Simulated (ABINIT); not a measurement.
# BeRhS3 (Pm-3m) in ABINIT: settings compared

One crystal, BeRhS3, is run at these levels: PBE, SCAN; tasks: relaxation of cell and atoms, single point.

Program: ABINIT 10.8.3 (patched build). These are calculated values, not measurements. Logs are shortened: lines on timing, memory, paths and dates and some standing lists are left out, and cuts for length are marked. The log counts tension as positive stress, the text compression.

## Step 1: Starting point

It takes space group Pm-3m (No. 221, cubic). Conventional cell: a = 4.347 Å, b = 4.347 Å, c = 4.347 Å, α = 90.00°, β = 90.00°, γ = 90.00°. Around Be (site symmetry m-3m) lie 12 S at 3.07 Å. Rh (site symmetry m-3m) has 6 S at 2.17 Å as nearest neighbours. S (site symmetry 4/mmm) has 2 Rh at 2.17 Å as nearest neighbours.

The cell was built by a generator and needn't be a form met in nature.

## Step 2: Relaxation of cell and atoms, PBE

Input file run.abi:

```
# Pseudopotentials
pp_dirpath "./"
pseudos "Be.GGA_PBE-JTH.xml, Rh.GGA_PBE-JTH.xml, S.GGA_PBE-JTH.xml"

# Structure
acell 4.34672271 4.34672271 4.34672271 Angstrom
rprim
     1.0000000000     0.0000000000     0.0000000000
     0.0000000000     1.0000000000     0.0000000000
     0.0000000000     0.0000000000     1.0000000000
ntypat 3
znucl 4 45 16
natom 5
typat 1 2 3 3 3
xcart
     0.0000000000     0.0000000000     0.0000000000
     4.1070577308     4.1070577308     4.1070577308
     0.0000000000     4.1070577308     4.1070577308
     4.1070577308     4.1070577308     0.0000000000
     4.1070577308     0.0000000000     4.1070577308
chkprim 0
chksymtnons 0
tolsym 1.0e-6

# Plane-wave basis
ecut 20.0
pawecutdg 40.0

# k points
kptopt 1
ngkpt 6 6 6
nshiftk 1
shiftk 0.0 0.0 0.0

# Exchange and correlation
ixc 11

# Bands and occupations
nband 24
occopt 3
tsmear 0.05 eV

# SCF cycle
nstep 100
tolvrs 1.0e-9

# Output
iomode 3
prtwf 0
prtden 0
prteig 0
prtebands 0
enunit 2

# Relaxation
ionmov 22
ntime 60
tolmxf 0.0001
optcell 2
dilatmx 1.15
ecutsm 0.5
chkdilatmx 0
```

Potentials or basis: JTH PAW PBE v2.0.

Started as:

```bash
abinit run.abi > log 2>&1
```

run.abo:

```text
.Version 10.8.3 of ABINIT
 Symmetries : space group Pm -3 m (#221); Bravais cP (primitive cubic)
================================================================================
 Values of the parameters that define the memory need of the present run
     intxc =       0    ionmov =      22      iscf =      17    lmnmax =      18
     lnmax =       6     mgfft =      40  mpssoang =       3    mqgrid =    3001
     natom =       5  nloc_mem =       2    nspden =       1   nspinor =       1
    nsppol =       1      nsym =      48    n1xccc =       1    ntypat =       3
    occopt =       3   xclevel =       2
       mpw =        3635          nfft =       64000          nkpt =          20
 PAW method is used; the additional fine FFT grid is defined by:
   mgfftf=        54    nfftf =    157464
================================================================================
================================================================================

--------------------------------------------------------------------------------
------------- Echo of variables that govern the present computation ------------
--------------------------------------------------------------------------------
 -outvars: echo values of preprocessed input variables --------
            acell      8.2141154672E+00  8.2141154672E+00  8.2141154672E+00 Bohr
              amu      9.01218200E+00  1.02905500E+02  3.20660000E+01
       chkdilatmx           0
          chkprim           0
      chksymtnons           0
          dilatmx      1.15000000E+00
             ecut      2.00000000E+01 Hartree
           ecutsm      5.00000000E-01 Hartree
           enunit           2
           ionmov          22
              ixc          11
         kptrlatt        6    0    0      0    6    0      0    0    6
          kptrlen      4.92846928E+01
            natom           5
            nband          24
            ngfft          40      40      40
          ngfftdg          54      54      54
             nkpt          20
            nstep         100
             nsym          48
            ntime          60
           ntypat           3
           occopt           3
          optcell           2
        pawecutdg      4.00000000E+01 Hartree
         pawxcdev           0
           prtden           0
        prtebands           0
           prteig           0
            prtwf           0
          spgroup         221
           tolmxf      1.00000000E-04
           tolsym      1.00000000E-06
           tolvrs      1.00000000E-09
           tsmear      1.83746611E-03 Hartree
            typat      1  2  3  3  3
           useylm           1
           xangst      0.0000000000E+00  0.0000000000E+00  0.0000000000E+00
                       2.1733613550E+00  2.1733613550E+00  2.1733613550E+00
                       0.0000000000E+00  2.1733613550E+00  2.1733613550E+00
                       2.1733613550E+00  2.1733613550E+00  0.0000000000E+00
                       2.1733613550E+00  0.0000000000E+00  2.1733613550E+00
            xcart      0.0000000000E+00  0.0000000000E+00  0.0000000000E+00
                       4.1070577336E+00  4.1070577336E+00  4.1070577336E+00
                       0.0000000000E+00  4.1070577336E+00  4.1070577336E+00
                       4.1070577336E+00  4.1070577336E+00  0.0000000000E+00
                       4.1070577336E+00  0.0000000000E+00  4.1070577336E+00
             xred      0.0000000000E+00  0.0000000000E+00  0.0000000000E+00
                       5.0000000000E-01  5.0000000000E-01  5.0000000000E-01
                       0.0000000000E+00  5.0000000000E-01  5.0000000000E-01
                       5.0000000000E-01  5.0000000000E-01  0.0000000000E+00
                       5.0000000000E-01  0.0000000000E+00  5.0000000000E-01
            znucl        4.00000   45.00000   16.00000

================================================================================

 chkinp: Checking input parameters for consistency.

================================================================================
== DATASET  1 ==================================================================

--- !DatasetInfo
iteration_state: {dtset: 1, }
dimensions: {natom: 5, nkpt: 20, mband: 24, nsppol: 1, nspinor: 1, nspden: 1, mpw: 3635, }
cutoff_energies: {ecut:  20.0, pawecutdg:  40.0, }
electrons: {nelect:   3.90000000E+01, charge:   0.00000000E+00, occopt:   3.00000000E+00, tsmear:   1.83746611E-03, }
meta: {optdriver: 0, ionmov: 22, optcell: 2, iscf: 17, paral_kgb: 0, }
...

 Exchange-correlation functional for the present dataset will be:
  GGA: Perdew-Burke-Ernzerhof functional - ixc=11
  J.P.Perdew, K.Burke, M.Ernzerhof, PRL 77, 3865 (1996)

 Real(R)+Recip(G) space primitive vectors, cartesian coordinates (Bohr,Bohr^-1):
 R(1)=  8.2141155  0.0000000  0.0000000  G(1)=  0.1217417  0.0000000  0.0000000
 R(2)=  0.0000000  8.2141155  0.0000000  G(2)=  0.0000000  0.1217417  0.0000000
 R(3)=  0.0000000  0.0000000  8.2141155  G(3)=  0.0000000  0.0000000  0.1217417
 Unit cell volume ucvol=  5.5422028E+02 bohr^3
 Angles (23,13,12)=  9.00000000E+01  9.00000000E+01  9.00000000E+01 degrees

 Coarse grid specifications (used for wave-functions):
[... 31 lines left out ...]
 Radius for shape functions =  1.40128485
 Compensation charge density is not taken into account in XC energy/potential

   1.39354679E+03                                ecore*ucvol(ha*bohr**3)
--------------------------------------------------------------------------------

================================================================================

=== [ionmov=22] Limited-memory Broyden-Fletcher-Goldfarb-Shanno method
================================================================================

--- Iteration: ( 1/60) Internal Cycle: (1/1)
--------------------------------------------------------------------------------

---SELF-CONSISTENT-FIELD CONVERGENCE--------------------------------------------
[... 617 lines left out ...]
 Difference of energy with previous step (new-old):
           Absolute (Ha)=-1.23977E-05
           Relative     =-7.89616E-08

 At Broyd/MD step   5, gradients are converged :
  max grad (force/stress) = 2.1157E-05 < tolmxf= 1.0000E-04 ha/bohr (free atoms)

================================================================================

 ----iterations are completed or convergence reached----

 Mean square residual over all n,k,spin=   13.055E-07; max=  59.927E-05
 reduced coordinates (array xred) for    5 atoms
       0.000000000000      0.000000000000      0.000000000000
       0.500000000000      0.500000000000      0.500000000000
       0.000000000000      0.500000000000      0.500000000000
       0.500000000000      0.500000000000      0.000000000000
       0.500000000000      0.000000000000      0.500000000000
 rms dE/dt=  0.0000E+00; max dE/dt=  0.0000E+00; dE/dt below (all hartree)
    1       0.000000000000      0.000000000000      0.000000000000
    2       0.000000000000      0.000000000000      0.000000000000
    3       0.000000000000      0.000000000000      0.000000000000
    4       0.000000000000      0.000000000000      0.000000000000
    5       0.000000000000      0.000000000000      0.000000000000

 cartesian coordinates (angstrom) at end:
    1      0.00000000000000     0.00000000000000     0.00000000000000
    2      2.31116388006469     2.31116388006469     2.31116388006469
    3      0.00000000000000     2.31116388006469     2.31116388006469
    4      2.31116388006469     2.31116388006469     0.00000000000000
    5      2.31116388006469     0.00000000000000     2.31116388006469

 cartesian forces (hartree/bohr) at end:
    1     -0.00000000000000    -0.00000000000000    -0.00000000000000
    2     -0.00000000000000    -0.00000000000000    -0.00000000000000
    3     -0.00000000000000    -0.00000000000000    -0.00000000000000
    4     -0.00000000000000    -0.00000000000000    -0.00000000000000
    5     -0.00000000000000    -0.00000000000000    -0.00000000000000
 frms,max,avg= 0.0000000E+00 0.0000000E+00   0.000E+00  0.000E+00  0.000E+00 h/b

 cartesian forces (eV/Angstrom) at end:
    1     -0.00000000000000    -0.00000000000000    -0.00000000000000
    2     -0.00000000000000    -0.00000000000000    -0.00000000000000
    3     -0.00000000000000    -0.00000000000000    -0.00000000000000
    4     -0.00000000000000    -0.00000000000000    -0.00000000000000
    5     -0.00000000000000    -0.00000000000000    -0.00000000000000
 frms,max,avg= 0.0000000E+00 0.0000000E+00   0.000E+00  0.000E+00  0.000E+00 e/A
 length scales=  8.734933530825  8.734933530825  8.734933530825 bohr
              =  4.622327760129  4.622327760129  4.622327760129 angstroms
 Fermi (or HOMO) energy (hartree) =   0.19557   Average Vxc (hartree)=  -0.35868
 Eigenvalues (hartree) for nkpt=  20  k points:
 kpt#   1, nband= 24, wtk=  0.00463, kpt=  0.0000  0.0000  0.0000 (reduced coord)
  -3.60939   -2.70078   -1.52255   -1.52255   -1.52255   -0.31244   -0.24846   -0.24846
   0.03884    0.03884    0.03884    0.09449    0.09449    0.09449    0.15037    0.15037
   0.15844    0.15844    0.15844    0.15912    0.17727    0.17727    0.17727    0.37323
      occupation numbers for kpt#   1
   2.00000    2.00000    2.00000    2.00000    2.00000    2.00000    2.00000    2.00000
   2.00000    2.00000    2.00000    2.00000    2.00000    2.00000    2.00000    2.00000
   2.00000    2.00000    2.00000    2.00000    1.99991    1.99991    1.99991    0.00000
 prteigrs : prtvol=0 or 1, do not print more k-points.

 Fermi (or HOMO) energy (eV) =   5.32166   Average Vxc (eV)=  -9.76027
 Eigenvalues (   eV  ) for nkpt=  20  k points:
 kpt#   1, nband= 24, wtk=  0.00463, kpt=  0.0000  0.0000  0.0000 (reduced coord)
 -98.21645  -73.49200  -41.43064  -41.43064  -41.43064   -8.50185   -6.76092   -6.76092
   1.05697    1.05697    1.05697    2.57110    2.57110    2.57110    4.09188    4.09188
   4.31135    4.31135    4.31135    4.32984    4.82373    4.82373    4.82373   10.15622
 prteigrs : prtvol=0 or 1, do not print more k-points.

--- !EnergyTerms
iteration_state     : {dtset: 1, itime: 5, icycle: 1, }
comment             : Components of total free energy in Hartree
kinetic             :  2.99335241687180E+01
hartree             :  5.19949913661931E+01
xc                  : -1.68152595617146E+01
Ewald energy        : -8.86833006491171E+01
psp_core            :  2.09094564063844E+00
local_psp           : -1.55811185426616E+02
PAW spherical_terms :  2.02832375363745E+01
internal            : -1.57007046925524E+02
'-kT*entropy'       : -2.27817723744925E-03
total_energy        : -1.57009325102761E+02
total_energy_eV     : -4.27244138959203E+03
...

--- !EnergyTermsDC
iteration_state     : {dtset: 1, itime: 5, icycle: 1, }
comment             : '"Double-counting" decomposition of free energy'
band_energy         : -2.12091816359570E+01
Ewald energy        : -8.86833006491171E+01
psp_core            :  2.09094564063844E+00
xc_dc               : -4.99618793085646E+01
PAW spherical_terms :  7.56368100259797E-01
internal            : -1.57007047852740E+02
'-kT*entropy'       : -2.27817723744925E-03
total_energy_dc     : -1.57009326029978E+02
total_energy_dc_eV  : -4.27244141482289E+03
...

--- !EnergyTermsWithPAWCore
iteration_state     : {dtset: 1, itime: 5, icycle: 1, }
comment             : 'Components of total free energy, including PAW core contributions'
Total energy        : -5.99658991860554E+03
Total energy DC     : -5.99658991953276E+03
Total energy (eV)   : -1.63175524433931E+05
Total energy DC (eV): -1.63175524459162E+05
...

 Cartesian components of stress tensor (hartree/bohr^3)
  sigma(1 1)= -2.11570002E-07  sigma(3 2)=  0.00000000E+00
  sigma(2 2)= -2.11570002E-07  sigma(3 1)=  0.00000000E+00
  sigma(3 3)= -2.11570002E-07  sigma(2 1)=  0.00000000E+00

-Cartesian components of stress tensor (GPa)         [Pressure=  6.2246E-03 GPa]
- sigma(1 1)= -6.22460437E-03  sigma(3 2)=  0.00000000E+00
- sigma(2 2)= -6.22460437E-03  sigma(3 1)=  0.00000000E+00
- sigma(3 3)= -6.22460437E-03  sigma(2 1)=  0.00000000E+00

== END DATASET(S) ==============================================================
================================================================================

 -outvars: echo values of variables after computation  --------
            acell      8.7349335308E+00  8.7349335308E+00  8.7349335308E+00 Bohr
           etotal     -1.5700932603E+02
            fcart     -0.0000000000E+00 -0.0000000000E+00 -0.0000000000E+00
                      -0.0000000000E+00 -0.0000000000E+00 -0.0000000000E+00
                      -0.0000000000E+00 -0.0000000000E+00 -0.0000000000E+00
                      -0.0000000000E+00 -0.0000000000E+00 -0.0000000000E+00
                      -0.0000000000E+00 -0.0000000000E+00 -0.0000000000E+00
           strten     -2.1157000239E-07 -2.1157000240E-07 -2.1157000240E-07
                       0.0000000000E+00  0.0000000000E+00  0.0000000000E+00
           xangst      0.0000000000E+00  0.0000000000E+00  0.0000000000E+00
                       2.3111638801E+00  2.3111638801E+00  2.3111638801E+00
                       0.0000000000E+00  2.3111638801E+00  2.3111638801E+00
                       2.3111638801E+00  2.3111638801E+00  0.0000000000E+00
                       2.3111638801E+00  0.0000000000E+00  2.3111638801E+00
             xred      0.0000000000E+00  0.0000000000E+00  0.0000000000E+00
                       5.0000000000E-01  5.0000000000E-01  5.0000000000E-01
                       0.0000000000E+00  5.0000000000E-01  5.0000000000E-01
                       5.0000000000E-01  5.0000000000E-01  0.0000000000E+00
                       5.0000000000E-01  0.0000000000E+00  5.0000000000E-01
 Calculation completed.
```

It took 6.2 min on 1 thread of Arm Neoverse V1, shared host; peak memory 0.18 GiB.

Results:

```
Free energy                            : -4272.4414 eV
Relaxed volume                         : 19.75 Å³/atom
Relaxed cell                           : a = 4.622 Å, b = 4.622 Å, c = 4.622 Å, α = 90.00°, β = 90.00°, γ = 90.00°
Space group after relaxing (to 0.05 Å) : Pm-3m (No. 221)
Energy gained by relaxing              : 202.0 meV/atom
Ionic steps                            : 5
Pressure after relaxing                : 0.0 GPa
Band gap on the k mesh                 : none (metal or under the smearing width)
```

Step by step:
```tsv
step	energy change (eV)	largest force (eV/Å)	pressure (GPa)	volume (Å³)
1	0.0000	0.0000	23.00	82.13
2	-0.6392	0.0000	12.24	88.04
3	-0.9934	0.0000	2.19	96.32
4	-1.0095	0.0000	0.30	98.42
5	-1.0099	0.0000	0.01	98.76
```

Final structure:
```
Be Rh S
1.0
     4.62233    0.00000    0.00000
     0.00000    4.62233    0.00000
     0.00000    0.00000    4.62233
Be Rh S
1 1 3
Direct
  0.00000 0.00000 0.00000
  0.50000 0.50000 0.50000
  0.00000 0.50000 0.50000
  0.50000 0.50000 0.00000
  0.50000 0.00000 0.50000
```

Caveat: the volume moved by over 15 %; the atomic spheres overlap.

## Step 3: Single point, SCAN

Input file run.abi:

```
# Pseudopotentials
pp_dirpath "./"
pseudos "Be.GGA_PBE-JTH.xml, Rh.GGA_PBE-JTH.xml, S.GGA_PBE-JTH.xml"

# Structure
acell 4.62232776 4.62232776 4.62232776 Angstrom
rprim
     1.0000000000     0.0000000000     0.0000000000
     0.0000000000     1.0000000000     0.0000000000
     0.0000000000     0.0000000000     1.0000000000
ntypat 3
znucl 4 45 16
natom 5
typat 1 2 3 3 3
xred
     0.0000000000     0.0000000000     0.0000000000
     0.5000000000     0.5000000000     0.5000000000
     0.0000000000     0.5000000000     0.5000000000
     0.5000000000     0.5000000000     0.0000000000
     0.5000000000     0.0000000000     0.5000000000
chkprim 0
chksymtnons 0
tolsym 1.0e-6

# Plane-wave basis
ecut 653.073270 eV
pawecutdg 46.0

# k points
kptopt 1
ngkpt 6 6 6
nshiftk 1
shiftk 0.0 0.0 0.0

# Exchange and correlation
ixc -263267
usekden 1
pawxcdev 0

# Bands and occupations
nband 24
occopt 3
tsmear 0.05 eV

# SCF cycle
nstep 100
tolvrs 1.0e-7

# Output
iomode 3
prtwf 0
prtden 0
prteig 0
prtebands 0
prtvol 2
```

Potentials or basis: JTH PAW PBE v2.0.

Started as:

```bash
abinit run.abi > log 2>&1
```

It took 4.6 min on 1 thread of Arm Neoverse V1, shared host; peak memory 0.22 GiB.

It converged, with:

| Property | Result |
| --- | --- |
| Free energy | -3681.5557 eV |
| Pressure | -1.6 GPa |
| Band gap on the k mesh | none (metal or under the smearing width) |
| Valence electrons inside the program's atomic spheres | Be 2.24; Rh 15.00; S 3.53 |

Levels at points of the mesh, in eV from the Fermi level:
| k point | band 16 | band 17 | band 18 | band 19 | band 20 | band 21 | band 22 | band 23 |
| --- | --- | --- | --- | --- | --- | --- | --- | --- |
| (0.00, 0.00, 0.00) | -1.07 | -1.05 | -1.05 | -1.05 | -0.87 | -0.52 | -0.52 | -0.52 |
| (0.50, 0.00, 0.00) | -1.64 | -1.04 | -0.56 | -0.56 | 0.02 | 0.02 | 1.42 | 1.73 |
| (0.50, 0.50, 0.00) | -2.33 | -1.21 | 0.15 | 0.23 | 0.23 | 0.50 | 1.75 | 2.95 |
| (0.50, 0.50, 0.50) | -0.56 | -0.56 | -0.56 | 0.54 | 0.54 | 0.54 | 5.70 | 5.70 |

Caveat: totals of a meta-GGA on PAW files have another zero than those of a GGA; the PAW data sets were made with another functional, which shifts forces and pressure a little.
